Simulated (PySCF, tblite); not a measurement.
# C₄H₁₀GeO₃: geometry, infrared bands and NMR shifts

What infrared bands and NMR shifts should C₄H₁₀GeO₃ (`C[O][GeH2][O]CC(C)=O`) show?

Computed with tblite 0.8.0 and PySCF 2.14.0, with density-fitted response routines of our own, on a single molecule in the gas phase. Atoms are numbered from 0 throughout.

## (1) The molecule as given

18 atoms, charge 0, multiplicity 1; geometry from: force field or distance geometry start.

Bonds of the start (Å): C0–O1 1.39, O1–Ge2 1.82, Ge2–O3 1.78, O3–C4 1.37, C4–C5 1.50, C5–C6 1.50, C5–O7 1.24, C0–H8 1.11, C0–H9 1.11, C0–H10 1.11, Ge2–H11 1.57, Ge2–H12 1.55, C4–H13 1.11, C4–H14 1.11, C6–H15 1.11, C6–H16 1.12, C6–H17 1.12.

## (2) Geometry optimisation with GFN2-xTB

Job settings and geometry (Å):

```
{"job": {"kind": "relax", "xc": "GFN2-xTB", "basis": "xTB"}, "charge": 0, "multiplicity": 1}
C     -3.927300     0.409300     0.142300
O     -2.811200     0.636800     0.936100
Ge    -1.461100    -0.224000     0.076800
O      0.052800     0.520600     0.644000
C      1.091600    -0.193600     0.102100
C      2.368800     0.431900     0.584900
C      3.706000    -0.101800     0.158200
O      2.372600     1.399500     1.352500
H     -3.858800    -0.647500    -0.192400
H     -3.812300     1.091200    -0.730800
H     -4.850900     0.636800     0.715500
H     -1.575400     0.013600    -1.473700
H     -1.514200    -1.753200     0.331900
H      1.153200    -0.154600    -1.008500
H      1.091600    -1.243300     0.472600
H      4.549200     0.546500     0.475600
H      3.654700    -0.219000    -0.953600
H      3.762000    -1.142700     0.560500
```

The run is started by

```console
> OMP_NUM_THREADS=1 python probes_run.py task.json out
```

The driver reads the jobs from task.json and runs them one after another.

Log:

```text
step      E/eV     max force
  0    -755.39802    3.736
  1    -755.60249    4.116
  2    -755.76491    0.801
  3    -755.83091    0.736
  4    -755.88995    0.463
  5    -755.91305    0.394
  6    -755.93816    0.391
  7    -755.95886    0.464
  8    -755.98924    0.516
  9    -756.01530    0.395
 10    -756.03700    0.425
 11    -756.05284    0.292
 12    -756.06549    0.349
 13    -756.07691    0.294
 14    -756.08732    0.294
 15    -756.09586    0.273
 16    -756.10252    0.165
 17    -756.10792    0.174
 18    -756.11238    0.168
 19    -756.11618    0.177
 20    -756.11974    0.165
 21    -756.12331    0.173
 22    -756.12684    0.157
 23    -756.13033    0.165
 24    -756.13388    0.182
 25    -756.13742    0.195
 26    -756.14077    0.165
 27    -756.14368    0.108
 28    -756.14631    0.129
 29    -756.14937    0.158
 30    -756.15377    0.201
 31    -756.16030    0.240
 32    -756.16815    0.220
 33    -756.17418    0.202
 34    -756.17786    0.189
 35    -756.18027    0.175
 36    -756.18334    0.195
 37    -756.18654    0.134
 38    -756.19231    0.142
 39    -756.19497    0.106
 40    -756.19824    0.098
 41    -756.20080    0.103
 42    -756.20355    0.129
 43    -756.20570    0.100
 44    -756.20756    0.106
 45    -756.20954    0.114
 46    -756.21171    0.205
 47    -756.21457    0.184
 48    -756.21828    0.174
 49    -756.22322    0.193
 50    -756.22746    0.264
 51    -756.23296    0.243
 52    -756.23599    0.189
 53    -756.23640    0.152
 54    -756.23858    0.087
 55    -756.23949    0.074
 56    -756.24195    0.089
 57    -756.24295    0.069
 58    -756.24376    0.054
 59    -756.24405    0.032
 60    -756.24435    0.028
 61    -756.24454    0.040
 62    -756.24480    0.049
 63    -756.24504    0.046
 64    -756.24529    0.041
 65    -756.24554    0.037
 66    -756.24576    0.043
 67    -756.24593    0.040
 68    -756.24608    0.028
 69    -756.24623    0.030
 70    -756.24639    0.031
 71    -756.24656    0.037
 72    -756.24674    0.039
 73    -756.24696    0.035
 74    -756.24728    0.048
 75    -756.24769    0.058
 76    -756.24812    0.062
 77    -756.24851    0.055
 78    -756.24889    0.044
 79    -756.24931    0.063
 80    -756.24991    0.083
 81    -756.25073    0.097
 82    -756.25176    0.097
 83    -756.25296    0.111
 84    -756.25436    0.099
 85    -756.25594    0.122
 86    -756.25744    0.142
 87    -756.25830    0.082
 88    -756.25621    0.323
 89    -756.25980    0.070
 90    -756.26048    0.070
 91    -756.25691    0.540
 92    -756.26286    0.058
 93    -756.26431    0.068
 94    -756.26241    0.580
 95    -756.26752    0.068
 96    -756.26967    0.092
 97    -756.27063    0.621
 98    -756.27514    0.131
 99    -756.27837    0.165
100    -756.28363    0.682
101    -756.29056    0.270
102    -756.30117    0.233
103    -756.31518    0.672
104    -756.33394    0.712
105    -756.36935    0.643
106    -756.38277    0.522
107    -756.36602    0.616
108    -756.40168    0.517
109    -756.41521    0.526
110    -756.42607    0.410
111    -756.45319    0.357
112    -756.46310    0.360
113    -756.47026    0.380
114    -756.47500    0.556
115    -756.48331    0.282
116    -756.48996    0.170
117    -756.49815    0.334
118    -756.50555    0.233
119    -756.51109    0.208
120    -756.51932    0.191
121    -756.52805    0.257
122    -756.53611    0.261
123    -756.54390    0.203
124    -756.55048    0.171
125    -756.55663    0.188
126    -756.56328    0.224
127    -756.57173    0.232
128    -756.58561    0.288
129    -756.60096    0.284
130    -756.61504    0.328
131    -756.62825    0.333
132    -756.64312    0.233
133    -756.65325    0.308
134    -756.66055    0.212
135    -756.66764    0.178
136    -756.68122    0.319
137    -756.68726    0.159
138    -756.69501    0.144
139    -756.70599    0.240
140    -756.71263    0.271
141    -756.72155    0.231
142    -756.72873    0.217
143    -756.73242    0.186
144    -756.73719    0.171
145    -756.74323    0.190
146    -756.74967    0.215
147    -756.75704    0.188
148    -756.76535    0.138
149    -756.76725    0.255
150    -756.77038    0.212
151    -756.77313    0.154
152    -756.77448    0.098
153    -756.77560    0.102
154    -756.77712    0.108
155    -756.77794    0.089
156    -756.77883    0.075
157    -756.77967    0.091
158    -756.78059    0.057
159    -756.78141    0.056
160    -756.78181    0.044
161    -756.78199    0.040
162    -756.78211    0.026
163    -756.78225    0.023
164    -756.78237    0.021
165    -756.78250    0.027
166    -756.78265    0.030
167    -756.78279    0.025
168    -756.78293    0.025
169    -756.78307    0.030
170    -756.78321    0.037
171    -756.78337    0.031
172    -756.78353    0.022
173    -756.78365    0.020
174    -756.78376    0.019
175    -756.78386    0.024
176    -756.78395    0.026
177    -756.78405    0.026
178    -756.78418    0.026
179    -756.78434    0.029
180    -756.78447    0.029
181    -756.78457    0.028
182    -756.78469    0.027
183    -756.78489    0.030
184    -756.78522    0.045
185    -756.78576    0.057
186    -756.78649    0.071
187    -756.78743    0.076
188    -756.78798    0.120
189    -756.78910    0.118
190    -756.79002    0.123
191    -756.79130    0.190
192    -756.79240    0.109
193    -756.79390    0.079
194    -756.79511    0.212
195    -756.79643    0.079
196    -756.79732    0.062
197    -756.79846    0.115
198    -756.79892    0.067
199    -756.79949    0.071
200    -756.80003    0.062
201    -756.80046    0.054
202    -756.80097    0.055
203    -756.80157    0.070
204    -756.80202    0.058
205    -756.80192    0.159
206    -756.80258    0.061
207    -756.80286    0.046
208    -756.80340    0.037
209    -756.80354    0.036
210    -756.80378    0.032
211    -756.80399    0.037
212    -756.80425    0.040
213    -756.80443    0.044
214    -756.80473    0.038
215    -756.80507    0.041
216    -756.80526    0.033
217    -756.80542    0.021
218    -756.80551    0.025
219    -756.80560    0.025
220    -756.80568    0.018
221    -756.80576    0.017
222    -756.80584    0.019
223    -756.80590    0.017
224    -756.80596    0.015
225    -756.80601    0.014
226    -756.80605    0.013
227    -756.80609    0.013
228    -756.80612    0.026
229    -756.80615    0.017
230    -756.80618    0.008
```

Along the way: (not every step is listed)

```csv
step,energy from step 0 (eV),largest force (eV/Å)
0,0.0000,3.7360
1,-0.2045,4.1160
2,-0.3669,0.8012
3,-0.4329,0.7356
4,-0.4919,0.4628
5,-0.5150,0.3943
6,-0.5401,0.3907
7,-0.5608,0.4640
8,-0.5912,0.5162
29,-0.7514,0.1579
50,-0.8294,0.2640
71,-0.8485,0.0367
92,-0.8648,0.0583
113,-1.0722,0.3801
134,-1.2625,0.2116
155,-1.3799,0.0891
176,-1.3859,0.0264
197,-1.4004,0.1152
218,-1.4075,0.0249
225,-1.4080,0.0137
226,-1.4080,0.0131
227,-1.4081,0.0132
228,-1.4081,0.0265
229,-1.4081,0.0169
230,-1.4082,0.0075
```

Close pairs (by a distance rule), those that changed most:

| bond | before (Å) | after (Å) | change (Å) |
| --- | --- | --- | --- |
| Ge2–H11 | 1.573 | 1.511 | -0.062 |
| O1–Ge2 | 1.817 | 1.763 | -0.054 |
| Ge2–H12 | 1.551 | 1.504 | -0.047 |
| C6–H17 | 1.117 | 1.086 | -0.031 |
| C6–H16 | 1.119 | 1.089 | -0.030 |
| C5–O7 | 1.235 | 1.205 | -0.030 |
| C6–H15 | 1.110 | 1.087 | -0.023 |
| C0–H9 | 1.114 | 1.093 | -0.021 |

The final coordinates are the input of the step that follows.

## (3) Harmonic vibrations with GFN2-xTB

Job settings and geometry (Å):

```
{"job": {"kind": "ir", "xc": "GFN2-xTB", "basis": "xTB"}, "charge": 0, "multiplicity": 1}
C     -2.633784     0.764250     1.081576
O     -1.919088    -0.322802     0.539845
Ge    -1.412446    -0.529623    -1.135745
O      0.067533    -1.487994    -1.058195
C      1.189170    -1.233381    -0.278324
C      1.403544     0.234657     0.011089
C      2.673686     0.580948     0.734484
O      0.591469     1.055881    -0.334280
H     -2.459486     0.762210     2.159213
H     -3.705227     0.658428     0.894501
H     -2.295465     1.716808     0.669699
H     -1.409408     0.777112    -1.893890
H     -2.260380    -1.590838    -1.781435
H      2.071857    -1.631282    -0.796693
H      1.102878    -1.746570     0.689932
H      2.605461     1.582136     1.151869
H      3.496812     0.557132     0.021715
H      2.884118    -0.140755     1.518703
```

Log:

```text
mode    cm-1     km/mol
  1     -27.3      9.02
  2      42.2      5.11
  3      58.2      2.65
  4      75.7      2.54
  5      85.6      0.19
  6     130.9      1.79
  7     139.6     25.88
  8     182.5     16.88
  9     250.4     15.84
 10     288.2     14.01
 11     409.5      3.10
 12     452.5      8.26
 13     466.2    103.76
 14     482.7     95.44
 15     548.2     50.40
 16     581.5     40.60
 17     634.9     90.76
 18     703.8    170.76
 19     815.1    107.34
 20     832.0     51.83
 21     861.1      3.09
 22     995.1     30.53
 23    1027.2     17.38
 24    1061.8    162.82
 25    1104.7    158.24
 26    1134.7      1.35
 27    1144.2      7.33
 28    1174.7     60.75
 29    1198.7      3.37
 30    1287.2     16.82
 31    1367.8     39.72
 32    1414.0      0.87
 33    1418.9      5.87
 34    1445.6     14.35
 35    1453.1     11.08
 36    1482.6      3.59
 37    1487.3      2.28
 38    1761.9    287.09
 39    1869.2    299.96
 40    1958.1    417.01
 41    2860.3     21.95
 42    2889.2     38.16
 43    2939.5     52.36
 44    2954.1     33.12
 45    2970.2     41.59
 46    3018.8      3.16
 47    3048.2      4.62
 48    3057.0      8.72
```

The strongest bands and the atoms that carry them (share of the mass-weighted mode):

```
cm⁻¹  km/mol                       atoms
 466   103.8  O1 54 %, Ge2 22 %, C0 11 %
 704   170.8          H12 60 %, H11 23 %
 815   107.3          H11 38 %, H12 28 %
1062   162.8            O1 48 %, C0 45 %
1105   158.2            C4 42 %, O3 36 %
1762   287.1            C5 61 %, O7 36 %
1869   300.0                    H11 96 %
1958   417.0                    H12 97 %
```

## (4) Shielding tensors: PBE0/pcSseg-1

The job, as its differences from that of step 3:

```diff
@@ -1,2 +1,2 @@
-{"job": {"kind": "ir", "xc": "GFN2-xTB", "basis": "xTB"}, "charge": 0, "multiplicity": 1}
+{"job": {"kind": "nmr", "xc": "PBE0", "basis": "pcSseg-1"}, "charge": 0, "multiplicity": 1}
 C     -2.633784     0.764250     1.081576
```

With the program's defaults for keys left out, this is: GIAO PBE0/pcSseg-1 NMR shielding, non-relativistic, gas phase.

Log:

```text
coarse grid: 68400 points
cycle   1  E = -2459.8833908809  dE =  4.592e-01  |g| = 1.451e+00  |ddm| = 3.824e+00
cycle   2  E = -2459.2126298726  dE =  6.708e-01  |g| = 2.374e+00  |ddm| = 2.743e+00
cycle   3  E = -2460.1560579371  dE = -9.434e-01  |g| = 3.497e-01  |ddm| = 2.096e+00
cycle   4  E = -2460.1743297636  dE = -1.827e-02  |g| = 1.396e-01  |ddm| = 2.970e-01
cycle   5  E = -2460.1770350577  dE = -2.705e-03  |g| = 5.033e-02  |ddm| = 1.269e-01
cycle   6  E = -2460.1774702705  dE = -4.352e-04  |g| = 7.318e-03  |ddm| = 3.920e-02
cycle   7  E = -2460.1774778709  dE = -7.600e-06  |g| = 1.772e-03  |ddm| = 6.119e-03
final grid: 145216 points
cycle   8  E = -2460.1774951413  dE =  7.139e-07  |g| = 2.816e-03  |ddm| = 4.021e-03
cycle   9  E = -2460.1774923559  dE =  2.785e-06  |g| = 4.885e-03  |ddm| = 5.201e-03
cycle  10  E = -2460.1774965253  dE = -4.169e-06  |g| = 3.301e-04  |ddm| = 3.378e-03
cycle  11  E = -2460.1774965473  dE = -2.201e-08  |g| = 7.809e-05  |ddm| = 2.499e-04
cycle  12  E = -2460.1774965484  dE = -1.048e-09  |g| = 1.413e-05  |ddm| = 6.774e-05
cycle  13  E = -2460.1774965484  dE = -3.092e-11  |g| = 3.668e-06  |ddm| = 1.059e-05
converged SCF energy = -2460.1774965484

GIAO shielding tensors (ppm)
atom      isotropic    diamagn.    paramagn.     s11        s22        s33       span
  0 C      130.538     241.488    -110.950    102.748    103.810    185.057     82.309
  1 O      322.239     404.938     -82.699    258.750    343.859    364.108    105.358
  2 Ge    1320.520    2756.590   -1436.069   1238.699   1318.008   1404.854    166.156
  3 O      300.102     403.071    -102.969    243.545    306.556    350.206    106.660
  4 C      113.023     249.791    -136.768     83.856     99.632    155.581     71.725
  5 C      -32.110     253.781    -285.892   -116.186    -76.720     96.576    212.762
  6 C      160.514     252.442     -91.928    140.275    147.990    193.276     53.000
  7 O     -289.667     407.760    -697.427   -829.865   -400.155    361.019   1190.884
  8 H       27.853      29.435      -1.582     23.571     25.231     34.756     11.185
  9 H       27.943      27.283       0.660     23.250     25.262     35.318     12.068
 10 H       27.886      30.314      -2.428     23.591     25.902     34.166     10.575
 11 H       25.323      29.931      -4.608     18.971     20.971     36.026     17.055
 12 H       26.614      29.191      -2.577     19.485     21.481     38.874     19.389
 13 H       27.011      30.170      -3.159     21.884     26.490     32.660     10.776
 14 H       27.082      31.920      -4.838     22.380     25.881     32.984     10.604
 15 H       29.624      29.567       0.057     25.954     28.177     34.741      8.786
 16 H       29.644      28.145       1.499     26.521     27.892     34.519      7.998
 17 H       29.521      29.871      -0.350     26.234     29.413     32.917      6.683
```

Wall time 48 s (1 thread of Arm Neoverse V1, shared host); peak memory 1 GiB.

The references, computed at this level on geometries of the same kind, shield at (ppm): 1H TMS 31.72, 13C TMS 186.9, 17O H2O 336.1, 73Ge GeMe4 1331. Their shielding less the atom's gives the shift. The references are single molecules in the gas phase, so shifts against H2O, NH3, PH3, H3PO4 or CFCl3 are not on the usual liquid scales and can be off by tens of ppm. Atoms listed in one row are averaged.

```csv
atoms,environment,σ (ppm),δ (ppm)
C5,ketone carbonyl carbon,-32.1,219.0
C4,"sp3 CH2 bonded to O, α to a carbonyl",113.0,73.9
C0,methyl carbon bonded to O,130.5,56.4
C6,methyl carbon α to a carbonyl,160.5,26.4
"H11, H12",hydrogen on a germanium bonded to 2 O,25.97,5.75
"H13, H14","hydrogen on an sp3 CH2 bonded to O, α to a carbonyl",27.05,4.67
"H8, H9, H10",hydrogen on a methyl carbon bonded to O,27.89,3.82
"H15, H16, H17",hydrogen on a methyl carbon α to a carbonyl,29.60,2.12
O7,ketone oxygen,-289.7,625.7
O3,"oxygen bonded to C, Ge",300.1,36.0
O1,"oxygen bonded to C, Ge",322.2,13.8
Ge2,"germanium bonded to 2 O, 2 H",1321,10
```

The run also stored atomic charges by several schemes (e):

```csv
atoms,Mulliken,IAO,Hirshfeld,ESP fit
C0,0.00,-0.19,-0.05,-0.23
O1,-0.75,-0.63,-0.26,-0.37
Ge2,0.95,1.06,0.45,0.67
O3,-0.72,-0.61,-0.25,-0.48
C4,0.15,-0.10,-0.01,0.02
C5,0.10,0.38,0.18,0.69
C6,-0.25,-0.48,-0.12,-0.63
O7,-0.39,-0.39,-0.19,-0.48
```

Mayer bond orders: C0–O1 0.92, O1–Ge2 0.78, Ge2–O3 0.80, O3–C4 0.94, C4–C5 0.96, C5–C6 1.01, C5–O7 1.94.

## (5) Summary of results

```
                                                              quantity                        value
                             strongest single infrared mode (GFN2-xTB)        1958 cm⁻¹, 417 km/mol
                                          zero-point energy (GFN2-xTB)                82.3 kcal/mol
                                13C shifts against TMS (PBE0/pcSseg-1)  219.0, 73.9, 56.4, 26.4 ppm
1H shifts against TMS (PBE0/pcSseg-1, means over atoms taken as alike)   5.75, 4.67, 3.82, 2.12 ppm
                                17O shifts against H2O (PBE0/pcSseg-1)        625.7, 36.0, 13.8 ppm
                             73Ge shifts against GeMe4 (PBE0/pcSseg-1)                       10 ppm
```

**Reading.** The optimisation took 230 steps and gained 1.408 eV; among the close pairs (by a distance rule), Ge2–H11 changed most, from 1.573 to 1.511 Å. The lowest mode is imaginary (27i cm⁻¹), so the xTB geometry is not a minimum. The strongest single mode, at 1958 cm⁻¹, moves mainly H12. GFN2-xTB is a fitted tight-binding method: band positions and strengths are rough. Its intensities can rank the bands wrongly. The most deshielded carbon is C5 (ketone carbonyl carbon), at 219.0 ppm: low-lying n→π* states of the double bond to the heteroatom give a large paramagnetic term (-286 ppm). At PBE0/pcSseg-1: Shielding is most anisotropic at O7 (span 1191 ppm, paramagnetic term -697 ppm). Spin-orbit coupling is left out, which matters for shieldings and couplings at and beside the heavy atoms.
